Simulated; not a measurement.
# NaRu3: one candidate structure, part 2 of 2

Aim: relax NaRu3 from this start, Cu3Au (L1_2) type (Pm-3m, No. 221), and see where it ends.

DFT r2SCAN, scalar-relativistic, plane waves, PAW. The steps go on from the part before.

## (4) The same system, input altered

input.yaml

```yaml
crystal:
  lattice:
    - [3.8578845814, 0.0, 0.0]
    - [0.0, 3.8578845814, 0.0]
    - [0.0, 0.0, 3.8578845814]
  atoms:
    - { symbol: Na, position: [0.0, 0.0, 0.0] }
    - { symbol: Ru, position: [0.0, 0.5, 0.5] }
    - { symbol: Ru, position: [0.5, 0.0, 0.5] }
    - { symbol: Ru, position: [0.5, 0.5, 0.0] }
basis:
  ecutwfc: 500
kpoints:
  mp_grid: { grid: [12, 12, 12] }
hamiltonian:
  xc: r2scan
scf:
  occupations: { method: gaussian, width: 0.1 }
  max_iter: 100
output:
  forces: true
  eigenvalues: true
  stress: true
accuracy: many
```

The run is started by

```console
> dft run input.yaml --threads 1 --pin off --max-ram 2560MiB --backend cpu --events-out ev --progress --plain --runs-dir out
```

The program printed:

```text
Error: YAML parse error: error: line 24 column 1: unknown variant `many`, expected one of low, medium, high
  --> <input>:24:1
   |
22 |   eigenvalues: true
23 |   stress: true
24 | accuracy: many
   | ^ unknown variant `many`, expected one of low, medium, high
```

Wall time 0.02 s (1 thread of Intel Xeon at 2.60GHz (Ice Lake), shared host); peak memory 0.03 GiB.

## (5) Why it ended so

The program refused the input before any cycle. It says: «line 24 column 1: unknown variant `many`, expected one of low, medium, high»

In the input, accuracy is many. The parser can't turn the typed value into what the key holds.

The cure: delete accuracy (the default then holds).

## (6) Results

The summary covers parts 1 to 2. Changes of volume or cell count from the first structure of part 1.

Formation energies count from the elements, computed with the same settings in runs not shown here.

| quantity | value |
| --- | --- |
| cell | a = 3.858 Å, b = 3.858 Å, c = 3.858 Å, α = 90.00°, β = 90.00°, γ = 90.00° |
| space group | Pm-3m (No. 221) |
| volume | 14.35 Å³/atom |
| gap on the mesh | none (metal) |
| formation energy from the elements | +0.986 eV/atom |

The space group stayed Pm-3m, and from the first guess the volume went from 14.57 to 14.35 Å³/atom. The formation energy of +0.99 eV/atom is positive, so the elements lie lower than this structure; another structure of the compound can lie lower.
